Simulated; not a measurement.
**C3H9BO3: relaxing the atoms and harmonic vibrations**

Aim: for C3H9BO3, 3 runs in a chain (relaxing the atoms and harmonic vibrations).

Method: DFT PBE+D3(BJ), Gaussian basis def2-SVP, and further levels as typed in the inputs.

## 1. Starting point

Bond lengths (14 of 15 bonds, heavy atoms first): C1–O2 1.407 Å, O2–B3 1.475 Å, B3–O4 1.475 Å, O4–C5 1.407 Å, B3–O6 1.474 Å, O6–C7 1.408 Å, C1–H8 1.112 Å, C1–H9 1.115 Å, C1–H10 1.109 Å, C5–H11 1.115 Å, C5–H12 1.109 Å, C5–H13 1.112 Å, C7–H14 1.109 Å, C7–H15 1.115 Å. Angles (14 of 24 angles, heavy atoms first): C1–O2–B3 109.1°, O2–B3–O4 120.2°, O2–B3–O6 119.6°, O4–B3–O6 119.6°, B3–O4–C5 109.1°, B3–O6–C7 108.6°, O2–C1–H8 111.5°, O2–C1–H9 112.0°, O2–C1–H10 108.3°, O4–C5–H11 112.0°, O4–C5–H12 108.3°, O4–C5–H13 111.5°, O6–C7–H14 108.4°, O6–C7–H15 111.6°.

Coordinates:

```xyz
16

C    -0.9495   -1.9995    0.0703
O    -0.4966   -1.0552    1.0106
B     0.0564    0.1105    0.2963
O     1.5150    0.2595    0.1373
C     1.8814   -0.1493   -1.1587
O    -0.8366    1.2145   -0.0986
C    -0.9510    2.1079    0.9829
H    -0.1054   -2.4424   -0.5022
H    -1.7144   -1.5705   -0.6185
H    -1.4386   -2.8303    0.6192
H     1.3460    0.4298   -1.9472
H     2.9649    0.0477   -1.2925
H     1.7312   -1.2420   -1.2996
H    -1.6237    2.9371    0.6816
H     0.0321    2.5628    1.2463
H    -1.4113    1.6194    1.8730
```

## 2. Relaxing the atoms: C3H9BO3

Contents of input.yaml:

```yaml
relax:
  f_tol: 0.01
  max_steps: 200
crystal:
  periodic: [false, false, false]
  atoms:
    - { symbol: C, position_ang: [-0.949483, -1.999494, 0.07027] }
    - { symbol: O, position_ang: [-0.496601, -1.055234, 1.010612] }
    - { symbol: B, position_ang: [0.056405, 0.110483, 0.29625] }
    - { symbol: O, position_ang: [1.515013, 0.259526, 0.137282] }
    - { symbol: C, position_ang: [1.881356, -0.149297, -1.158722] }
    - { symbol: O, position_ang: [-0.836559, 1.214451, -0.098611] }
    - { symbol: C, position_ang: [-0.950985, 2.107937, 0.982926] }
    - { symbol: H, position_ang: [-0.105423, -2.44239, -0.502226] }
    - { symbol: H, position_ang: [-1.714425, -1.570461, -0.618519] }
    - { symbol: H, position_ang: [-1.438572, -2.830295, 0.61918] }
    - { symbol: H, position_ang: [1.346042, 0.42982, -1.947201] }
    - { symbol: H, position_ang: [2.964873, 0.047733, -1.292548] }
    - { symbol: H, position_ang: [1.731223, -1.241981, -1.2996] }
    - { symbol: H, position_ang: [-1.623716, 2.937058, 0.68158] }
    - { symbol: H, position_ang: [0.032136, 2.562771, 1.246336] }
    - { symbol: H, position_ang: [-1.411283, 1.619371, 1.872991] }
basis:
  gaussian: { orbitals: def2-SVP }
hamiltonian:
  xc: pbe
  dispersion: d3bj
```

Run with:

```sh
dft run input.yaml --threads 2 --pin off --max-ram 6144MiB --backend cpu --events-out ev --progress --plain --runs-dir out
```

What it wrote:

```text
Warning: RAYON_NUM_THREADS=2 ignored (pool sized by the plan → 2); use --threads N
The last accepted step is kept in <dir> (removed where the run ends without a failure and the disk answers)
Engine: dft, aarch64-unknown-linux-gnu
Functional definition: PBE
  parameter kappa = 0.804
  parameter beta = 0.06672455060314922
  exchange = pbe_x(kappa = kappa, mu = beta*pi^2/3)
  correlation = pbe_c(beta = beta)
1579 factors; their error is unknown
mean field evaluation 1: about -10043.5779 eV, gradient 7.9e1 eV
mean field evaluation 2: about -10017.7240 eV, gradient 1.4e2 eV
mean field evaluation 4: about -10056.9801 eV, gradient 6.5e0 eV
mean field evaluation 8: about -10057.0693 eV, gradient 2.5e-1 eV
mean field evaluation 16: about -10057.0110 eV, gradient 1.4e-4 eV
mean field -10057.01097001 eV, -369.5883362610 hartree, gradient 2.5e-5 eV, S^2 0.000000; 0 other end points of the search recorded, 0 dependent functions left out
the calculation of the forces begins
reference -10057.01100833 eV, -369.5883376692 hartree; 28, 28 occupied and 115, 115 virtual orbitals, 1579 factors
relax step   1: F+E_penalty+E_count = -10057.30171106 eV  Δ(F+E_penalty+E_count) = +0.000e0 eV  max|allowed force component| = 3.271e0 eV/Å  Δτ_max = 0.0000 Å  (29 SCF iters, accepted)
these checks for a lower state are left out or cut short: starts, cluster_reference, orbital_swaps, neighbouring_geometries, increment
1579 factors; their error is unknown
mean field -10057.45559149 eV, -369.6046757989 hartree, gradient 9.9e-6 eV, S^2 0.000000; 0 other end points of the search recorded, 0 dependent functions left out
the calculation of the forces begins
reference -10057.45563088 eV, -369.6046772466 hartree; 28, 28 occupied and 115, 115 virtual orbitals, 1579 factors
relax step   2: F+E_penalty+E_count = -10057.74593528 eV  Δ(F+E_penalty+E_count) = -4.442e-1 eV  max|allowed force component| = 1.537e0 eV/Å  Δτ_max = 0.1460 Å  (30 SCF iters, accepted)
these checks for a lower state are left out or cut short: starts, cluster_reference, orbital_swaps, neighbouring_geometries, increment
1579 factors; their error is unknown
mean field evaluation 32: about -10057.6164 eV, gradient 1.2e-5 eV
mean field -10057.61643476 eV, -369.6105866801 hartree, gradient 1.2e-5 eV, S^2 0.000000; 0 other end points of the search recorded, 0 dependent functions left out
the calculation of the forces begins
reference -10057.61647464 eV, -369.6105881459 hartree; 28, 28 occupied and 115, 115 virtual orbitals, 1579 factors
relax step   3: F+E_penalty+E_count = -10057.90372459 eV  Δ(F+E_penalty+E_count) = -1.578e-1 eV  max|allowed force component| = 1.083e0 eV/Å  Δτ_max = 0.1943 Å  (29 SCF iters, accepted)
[... from here on, the SCF cycles and remarks between the steps are left out ...]
relax step   4: F+E_penalty+E_count = -10058.07457443 eV  Δ(F+E_penalty+E_count) = -1.708e-1 eV  max|allowed force component| = 3.431e-1 eV/Å  Δτ_max = 0.2000 Å  (35 SCF iters, accepted)
relax step   5: F+E_penalty+E_count = -10058.19017806 eV  Δ(F+E_penalty+E_count) = -1.156e-1 eV  max|allowed force component| = 4.757e-1 eV/Å  Δτ_max = 0.1960 Å  (29 SCF iters, accepted)
relax step   6: F+E_penalty+E_count = -10058.30394340 eV  Δ(F+E_penalty+E_count) = -1.138e-1 eV  max|allowed force component| = 6.083e-1 eV/Å  Δτ_max = 0.1957 Å  (29 SCF iters, accepted)
relax step   7: F+E_penalty+E_count = -10058.41852708 eV  Δ(F+E_penalty+E_count) = -1.146e-1 eV  max|allowed force component| = 6.562e-1 eV/Å  Δτ_max = 0.1951 Å  (28 SCF iters, accepted)
relax step   8: F+E_penalty+E_count = -10058.53971873 eV  Δ(F+E_penalty+E_count) = -1.212e-1 eV  max|allowed force component| = 3.972e-1 eV/Å  Δτ_max = 0.2000 Å  (28 SCF iters, accepted)
relax step   9: F+E_penalty+E_count = -10058.63653689 eV  Δ(F+E_penalty+E_count) = -9.682e-2 eV  max|allowed force component| = 2.427e-1 eV/Å  Δτ_max = 0.2000 Å  (29 SCF iters, accepted)
relax step  10: F+E_penalty+E_count = -10058.70121061 eV  Δ(F+E_penalty+E_count) = -6.467e-2 eV  max|allowed force component| = 4.132e-1 eV/Å  Δτ_max = 0.2000 Å  (28 SCF iters, accepted)
relax step  11: F+E_penalty+E_count = -10058.75087276 eV  Δ(F+E_penalty+E_count) = -4.966e-2 eV  max|allowed force component| = 9.295e-2 eV/Å  Δτ_max = 0.2000 Å  (35 SCF iters, accepted)
relax step  12: F+E_penalty+E_count = -10058.76398890 eV  Δ(F+E_penalty+E_count) = -1.312e-2 eV  max|allowed force component| = 1.041e-1 eV/Å  Δτ_max = 0.1294 Å  (28 SCF iters, accepted)
relax step  13: F+E_penalty+E_count = -10058.76815265 eV  Δ(F+E_penalty+E_count) = -4.164e-3 eV  max|allowed force component| = 1.098e-1 eV/Å  Δτ_max = 0.0705 Å  (29 SCF iters, accepted)
relax step  14: F+E_penalty+E_count = -10058.74805530 eV  Δ(F+E_penalty+E_count) = +2.010e-2 eV  max|allowed force component| = 5.846e-1 eV/Å  Δτ_max = 0.1461 Å  (28 SCF iters, rejected (line search))
relax step  15: F+E_penalty+E_count = -10058.77009418 eV  Δ(F+E_penalty+E_count) = -1.942e-3 eV  max|allowed force component| = 7.125e-2 eV/Å  Δτ_max = 0.0574 Å  (29 SCF iters, accepted)
relax step  16: F+E_penalty+E_count = -10058.77228545 eV  Δ(F+E_penalty+E_count) = -2.191e-3 eV  max|allowed force component| = 9.145e-2 eV/Å  Δτ_max = 0.0773 Å  (28 SCF iters, accepted)
relax step  17: F+E_penalty+E_count = -10058.77184917 eV  Δ(F+E_penalty+E_count) = +4.363e-4 eV  max|allowed force component| = 1.899e-1 eV/Å  Δτ_max = 0.0624 Å  (29 SCF iters, rejected (line search))
relax step  18: F+E_penalty+E_count = -10058.77402039 eV  Δ(F+E_penalty+E_count) = -1.735e-3 eV  max|allowed force component| = 2.081e-2 eV/Å  Δτ_max = 0.0311 Å  (30 SCF iters, accepted)
relax step  19: F+E_penalty+E_count = -10058.77504793 eV  Δ(F+E_penalty+E_count) = -1.028e-3 eV  max|allowed force component| = 3.972e-2 eV/Å  Δτ_max = 0.0696 Å  (29 SCF iters, accepted)
relax step  20: F+E_penalty+E_count = -10058.77570947 eV  Δ(F+E_penalty+E_count) = -6.615e-4 eV  max|allowed force component| = 5.030e-2 eV/Å  Δτ_max = 0.0568 Å  (29 SCF iters, accepted)
relax step  21: F+E_penalty+E_count = -10058.77605415 eV  Δ(F+E_penalty+E_count) = -3.447e-4 eV  max|allowed force component| = 1.831e-1 eV/Å  Δτ_max = 0.1206 Å  (28 SCF iters, accepted)
relax step  22: F+E_penalty+E_count = -10058.77889132 eV  Δ(F+E_penalty+E_count) = -2.837e-3 eV  max|allowed force component| = 1.046e-1 eV/Å  Δτ_max = 0.0280 Å  (30 SCF iters, accepted)
relax step  23: F+E_penalty+E_count = -10058.79557071 eV  Δ(F+E_penalty+E_count) = -1.668e-2 eV  max|allowed force component| = 5.193e-2 eV/Å  Δτ_max = 0.2000 Å  (29 SCF iters, accepted)
relax step  24: F+E_penalty+E_count = -10058.80070607 eV  Δ(F+E_penalty+E_count) = -5.135e-3 eV  max|allowed force component| = 3.012e-1 eV/Å  Δτ_max = 0.1909 Å  (28 SCF iters, accepted)
relax step  25: F+E_penalty+E_count = -10058.80653320 eV  Δ(F+E_penalty+E_count) = -5.827e-3 eV  max|allowed force component| = 3.913e-1 eV/Å  Δτ_max = 0.0584 Å  (28 SCF iters, accepted)
relax step  26: F+E_penalty+E_count = -10058.82144706 eV  Δ(F+E_penalty+E_count) = -1.491e-2 eV  max|allowed force component| = 1.606e-1 eV/Å  Δτ_max = 0.2000 Å  (29 SCF iters, accepted)
relax step  27: F+E_penalty+E_count = -10058.81891693 eV  Δ(F+E_penalty+E_count) = +2.530e-3 eV  max|allowed force component| = 1.638e-1 eV/Å  Δτ_max = 0.1322 Å  (29 SCF iters, rejected (line search))
relax step  28: F+E_penalty+E_count = -10058.82525059 eV  Δ(F+E_penalty+E_count) = -3.804e-3 eV  max|allowed force component| = 7.674e-2 eV/Å  Δτ_max = 0.0661 Å  (29 SCF iters, accepted)
relax step  29: F+E_penalty+E_count = -10058.82792988 eV  Δ(F+E_penalty+E_count) = -2.679e-3 eV  max|allowed force component| = 1.324e-1 eV/Å  Δτ_max = 0.0976 Å  (28 SCF iters, accepted)
relax step  30: F+E_penalty+E_count = -10058.82987727 eV  Δ(F+E_penalty+E_count) = -1.947e-3 eV  max|allowed force component| = 8.360e-2 eV/Å  Δτ_max = 0.0550 Å  (29 SCF iters, accepted)
relax step  31: F+E_penalty+E_count = -10058.83216331 eV  Δ(F+E_penalty+E_count) = -2.286e-3 eV  max|allowed force component| = 1.978e-1 eV/Å  Δτ_max = 0.1220 Å  (28 SCF iters, accepted)
relax step  32: F+E_penalty+E_count = -10058.83380403 eV  Δ(F+E_penalty+E_count) = -1.641e-3 eV  max|allowed force component| = 2.304e-1 eV/Å  Δτ_max = 0.0744 Å  (28 SCF iters, accepted)
relax step  33: F+E_penalty+E_count = -10058.84506712 eV  Δ(F+E_penalty+E_count) = -1.126e-2 eV  max|allowed force component| = 6.051e-2 eV/Å  Δτ_max = 0.1351 Å  (28 SCF iters, accepted)
relax step  34: F+E_penalty+E_count = -10058.84927362 eV  Δ(F+E_penalty+E_count) = -4.207e-3 eV  max|allowed force component| = 4.535e-2 eV/Å  Δτ_max = 0.1308 Å  (28 SCF iters, accepted)
relax step  35: F+E_penalty+E_count = -10058.83628605 eV  Δ(F+E_penalty+E_count) = +1.299e-2 eV  max|allowed force component| = 5.171e-1 eV/Å  Δτ_max = 0.1955 Å  (28 SCF iters, rejected (line search))
relax step  36: F+E_penalty+E_count = -10058.85051694 eV  Δ(F+E_penalty+E_count) = -1.243e-3 eV  max|allowed force component| = 2.825e-2 eV/Å  Δτ_max = 0.0692 Å  (29 SCF iters, accepted)
relax step  37: F+E_penalty+E_count = -10058.85190848 eV  Δ(F+E_penalty+E_count) = -1.392e-3 eV  max|allowed force component| = 9.331e-2 eV/Å  Δτ_max = 0.0635 Å  (29 SCF iters, accepted)
relax step  38: F+E_penalty+E_count = -10058.85293156 eV  Δ(F+E_penalty+E_count) = -1.023e-3 eV  max|allowed force component| = 7.853e-2 eV/Å  Δτ_max = 0.0352 Å  (29 SCF iters, accepted)
relax step  39: F+E_penalty+E_count = -10058.85287954 eV  Δ(F+E_penalty+E_count) = +5.202e-5 eV  max|allowed force component| = 1.377e-1 eV/Å  Δτ_max = 0.0754 Å  (27 SCF iters, rejected (line search))
relax step  40: F+E_penalty+E_count = -10058.85423519 eV  Δ(F+E_penalty+E_count) = -1.304e-3 eV  max|allowed force component| = 2.304e-2 eV/Å  Δτ_max = 0.0368 Å  (29 SCF iters, accepted)
relax step  41: F+E_penalty+E_count = -10058.85515117 eV  Δ(F+E_penalty+E_count) = -9.160e-4 eV  max|allowed force component| = 1.047e-1 eV/Å  Δτ_max = 0.0922 Å  (28 SCF iters, accepted)
relax step  42: F+E_penalty+E_count = -10058.85588385 eV  Δ(F+E_penalty+E_count) = -7.327e-4 eV  max|allowed force component| = 4.838e-2 eV/Å  Δτ_max = 0.0091 Å  (24 SCF iters, accepted)
relax step  43: F+E_penalty+E_count = -10058.85533651 eV  Δ(F+E_penalty+E_count) = +5.473e-4 eV  max|allowed force component| = 1.063e-1 eV/Å  Δτ_max = 0.0312 Å  (29 SCF iters, rejected (line search))
relax step  44: F+E_penalty+E_count = -10058.85633425 eV  Δ(F+E_penalty+E_count) = -4.504e-4 eV  max|allowed force component| = 1.226e-2 eV/Å  Δτ_max = 0.0152 Å  (30 SCF iters, accepted)
relax step  45: F+E_penalty+E_count = -10058.85683331 eV  Δ(F+E_penalty+E_count) = -4.991e-4 eV  max|allowed force component| = 4.160e-2 eV/Å  Δτ_max = 0.0552 Å  (29 SCF iters, accepted)
relax step  46: F+E_penalty+E_count = -10058.85568214 eV  Δ(F+E_penalty+E_count) = +1.151e-3 eV  max|allowed force component| = 1.680e-1 eV/Å  Δτ_max = 0.0950 Å  (28 SCF iters, rejected (line search))
relax step  47: F+E_penalty+E_count = -10058.85693371 eV  Δ(F+E_penalty+E_count) = -1.004e-4 eV  max|allowed force component| = 2.573e-2 eV/Å  Δτ_max = 0.0138 Å  (30 SCF iters, accepted)
relax step  48: F+E_penalty+E_count = -10058.85728155 eV  Δ(F+E_penalty+E_count) = -3.478e-4 eV  max|allowed force component| = 2.016e-2 eV/Å  Δτ_max = 0.0397 Å  (29 SCF iters, accepted)
relax step  49: F+E_penalty+E_count = -10058.85737339 eV  Δ(F+E_penalty+E_count) = -9.185e-5 eV  max|allowed force component| = 3.045e-2 eV/Å  Δτ_max = 0.0287 Å  (30 SCF iters, accepted)
relax step  50: F+E_penalty+E_count = -10058.85746744 eV  Δ(F+E_penalty+E_count) = -9.404e-5 eV  max|allowed force component| = 2.596e-2 eV/Å  Δτ_max = 0.0184 Å  (30 SCF iters, accepted)
relax step  51: F+E_penalty+E_count = -10058.85759835 eV  Δ(F+E_penalty+E_count) = -1.309e-4 eV  max|allowed force component| = 3.922e-2 eV/Å  Δτ_max = 0.0452 Å  (29 SCF iters, accepted)
relax step  52: F+E_penalty+E_count = -10058.85766818 eV  Δ(F+E_penalty+E_count) = -6.983e-5 eV  max|allowed force component| = 3.187e-2 eV/Å  Δτ_max = 0.0097 Å  (30 SCF iters, accepted)
relax step  53: F+E_penalty+E_count = -10058.85775106 eV  Δ(F+E_penalty+E_count) = -8.288e-5 eV  max|allowed force component| = 1.501e-2 eV/Å  Δτ_max = 0.0206 Å  (30 SCF iters, accepted)
relax step  54: F+E_penalty+E_count = -10058.85786264 eV  Δ(F+E_penalty+E_count) = -1.116e-4 eV  max|allowed force component| = 1.023e-2 eV/Å  Δτ_max = 0.0150 Å  (30 SCF iters, accepted)
relax step  55: F+E_penalty+E_count = -10058.85790839 eV  Δ(F+E_penalty+E_count) = -4.575e-5 eV  max|allowed force component| = 1.455e-2 eV/Å  Δτ_max = 0.0231 Å  (30 SCF iters, accepted)
relax step  56: F+E_penalty+E_count = -10058.85792381 eV  Δ(F+E_penalty+E_count) = -1.542e-5 eV  max|allowed force component| = 9.313e-3 eV/Å  Δτ_max = 0.0080 Å  (23 SCF iters, accepted)
these checks for a lower state are left out or cut short: starts, cluster_reference, orbital_swaps, neighbouring_geometries, increment
1579 factors; their error is unknown
mean field -10058.56343153 eV, -369.6453881695 hartree, gradient 1.4e-5 eV, S^2 0.000000; 0 other end points of the search recorded, 0 dependent functions left out
the calculation of the forces begins
reference -10058.56347041 eV, -369.6453895985 hartree; 28, 28 occupied and 115, 115 virtual orbitals, 1579 factors
relax step  57: F+E_penalty+E_count = -10058.85793755 eV  Δ(F+E_penalty+E_count) = -1.374e-5 eV  max|allowed force component| = 2.068e-3 eV/Å  Δτ_max = 0.0102 Å  (31 SCF iters, accepted)
1579 factors; their error is unknown
mean field evaluation 416: about -10058.1197 eV, gradient 1.6e1 eV
mean field -10058.56343153 eV, -369.6453881695 hartree, gradient 1.4e-5 eV, S^2 0.000000; 1 other end points of the search recorded, 0 dependent functions left out
the calculation of the forces begins
reference -10058.56347041 eV, -369.6453895985 hartree; 28, 28 occupied and 115, 115 virtual orbitals, 1579 factors
Total energy: -10058.85797644 eV, -369.6562124952 hartree
Atom 0 at    -1.579163    -1.661857     0.514702 Å, force     0.000680     0.000207     0.001066 eV/Å
Atom 1 at    -0.184061    -1.511298     0.378440 Å, force    -0.000506    -0.000461    -0.001126 eV/Å
Atom 2 at     0.436731    -0.402305    -0.148960 Å, force    -0.001384     0.001602    -0.000278 eV/Å
Atom 3 at     1.667342    -0.634364    -0.704387 Å, force     0.000394    -0.000408     0.000466 eV/Å
Atom 4 at     2.482790     0.415106    -1.185742 Å, force    -0.000155     0.000768    -0.000480 eV/Å
Atom 5 at    -0.061617     0.886304    -0.163074 Å, force     0.001384    -0.002068     0.000704 eV/Å
Atom 6 at    -1.043786     1.381930     0.721971 Å, force    -0.000767     0.000380     0.000028 eV/Å
Atom 7 at    -1.821737    -2.743128     0.454787 Å, force     0.000198     0.000113     0.000275 eV/Å
Atom 8 at    -2.148211    -1.142325    -0.287706 Å, force    -0.000109    -0.000229    -0.000461 eV/Å
Atom 9 at    -1.949943    -1.289329     1.495739 Å, force    -0.000501    -0.000124    -0.000183 eV/Å
Atom 10 at     2.206778     1.396798    -0.746345 Å, force     0.000601    -0.001202    -0.000875 eV/Å
Atom 11 at     3.541090     0.188759    -0.939587 Å, force    -0.000447     0.000146    -0.000180 eV/Å
Atom 12 at     2.398985     0.497143    -2.291919 Å, force     0.000069     0.000939     0.001181 eV/Å
Atom 13 at    -2.074744     1.211349     0.341193 Å, force     0.000316     0.000121    -0.000080 eV/Å
Atom 14 at    -0.900193     2.477286     0.825759 Å, force    -0.000044    -0.000248    -0.000348 eV/Å
Atom 15 at    -0.970260     0.929928     1.735129 Å, force     0.000273     0.000464     0.000291 eV/Å
Dipole moment:    -0.366980     0.318863     0.126446 e Å
```

Run time: 3.2 min. Hardware: 2 threads of Arm Neoverse V1, shared host; peak memory 0.19 GiB.

Relaxation path:

| step | E - E(step 1) (eV) | largest force component (eV/Å) |
| --- | --- | --- |
| 1 | 0.0000 | 3.2709 |
| 2 | -0.4442 | 1.5372 |
| 3 | -0.6020 | 1.0828 |
| 4 | -0.7729 | 0.3431 |
| 5 | -0.8885 | 0.4757 |
| 6 | -1.0022 | 0.6083 |
| 7 | -1.1168 | 0.6562 |
| 8 | -1.2380 | 0.3972 |
| 9 | -1.3348 | 0.2427 |
| 10 | -1.3995 | 0.4132 |
| 11 | -1.4492 | 0.0930 |
| 12 | -1.4623 | 0.1041 |
| 13 | -1.4664 | 0.1098 |
| 14 | -1.4463 | 0.5846 |
| 15 | -1.4684 | 0.0713 |
| 16 | -1.4706 | 0.0914 |
| 17 | -1.4701 | 0.1899 |
| 18 | -1.4723 | 0.0208 |
| 19 | -1.4733 | 0.0397 |
| 20 | -1.4740 | 0.0503 |
| 21 | -1.4743 | 0.1831 |
| 22 | -1.4772 | 0.1046 |
| 23 | -1.4939 | 0.0519 |
| 24 | -1.4990 | 0.3012 |
| 25 | -1.5048 | 0.3913 |
| 26 | -1.5197 | 0.1606 |
| 27 | -1.5172 | 0.1638 |
| 28 | -1.5235 | 0.0767 |
| 29 | -1.5262 | 0.1324 |
| 30 | -1.5282 | 0.0836 |
| 31 | -1.5305 | 0.1978 |
| 32 | -1.5321 | 0.2304 |
| 33 | -1.5434 | 0.0605 |
| 34 | -1.5476 | 0.0454 |
| 35 | -1.5346 | 0.5171 |
| 36 | -1.5488 | 0.0283 |
| 37 | -1.5502 | 0.0933 |
| 38 | -1.5512 | 0.0785 |
| 39 | -1.5512 | 0.1377 |
| 40 | -1.5525 | 0.0230 |
| 41 | -1.5534 | 0.1047 |
| 42 | -1.5542 | 0.0484 |
| 43 | -1.5536 | 0.1063 |
| 44 | -1.5546 | 0.0123 |
| 45 | -1.5551 | 0.0416 |
| 46 | -1.5540 | 0.1680 |
| 47 | -1.5552 | 0.0257 |
| 48 | -1.5556 | 0.0202 |
| 49 | -1.5557 | 0.0305 |
| 50 | -1.5558 | 0.0260 |
| 51 | -1.5559 | 0.0392 |
| 52 | -1.5560 | 0.0319 |
| 53 | -1.5560 | 0.0150 |
| 54 | -1.5562 | 0.0102 |
| 55 | -1.5562 | 0.0145 |
| 56 | -1.5562 | 0.0093 |
| 57 | -1.5562 | 0.0021 |

Step 1 is the start. Steps 14, 17, 27, 35, 39, 43, 46 were tried and not accepted.

Before: Bond lengths (14 of 15 bonds, heavy atoms first): C1–O2 1.407 Å, O2–B3 1.475 Å, B3–O4 1.475 Å, O4–C5 1.407 Å, B3–O6 1.474 Å, O6–C7 1.408 Å, C1–H8 1.112 Å, C1–H9 1.115 Å, C1–H10 1.109 Å, C5–H11 1.115 Å, C5–H12 1.109 Å, C5–H13 1.112 Å, C7–H14 1.109 Å, C7–H15 1.115 Å. Angles (14 of 24 angles, heavy atoms first): C1–O2–B3 109.1°, O2–B3–O4 120.2°, O2–B3–O6 119.6°, O4–B3–O6 119.6°, B3–O4–C5 109.1°, B3–O6–C7 108.6°, O2–C1–H8 111.5°, O2–C1–H9 112.0°, O2–C1–H10 108.3°, O4–C5–H11 112.0°, O4–C5–H12 108.3°, O4–C5–H13 111.5°, O6–C7–H14 108.4°, O6–C7–H15 111.6°.

After: Bond lengths (14 of 15 bonds, heavy atoms first): C1–O2 1.410 Å, O2–B3 1.376 Å, B3–O4 1.370 Å, O4–C5 1.414 Å, B3–O6 1.382 Å, O6–C7 1.412 Å, C1–H8 1.110 Å, C1–H9 1.112 Å, C1–H10 1.113 Å, C5–H11 1.110 Å, C5–H12 1.110 Å, C5–H13 1.112 Å, C7–H14 1.112 Å, C7–H15 1.110 Å. Angles (14 of 24 angles, heavy atoms first): C1–O2–B3 124.7°, O2–B3–O4 115.1°, O2–B3–O6 126.4°, O4–B3–O6 118.5°, B3–O4–C5 122.0°, B3–O6–C7 124.9°, O2–C1–H8 108.4°, O2–C1–H9 112.7°, O2–C1–H10 112.3°, O4–C5–H11 112.2°, O4–C5–H12 108.9°, O4–C5–H13 110.5°, O6–C7–H14 112.1°, O6–C7–H15 108.4°.

(Part 1 of 3 ends here.)
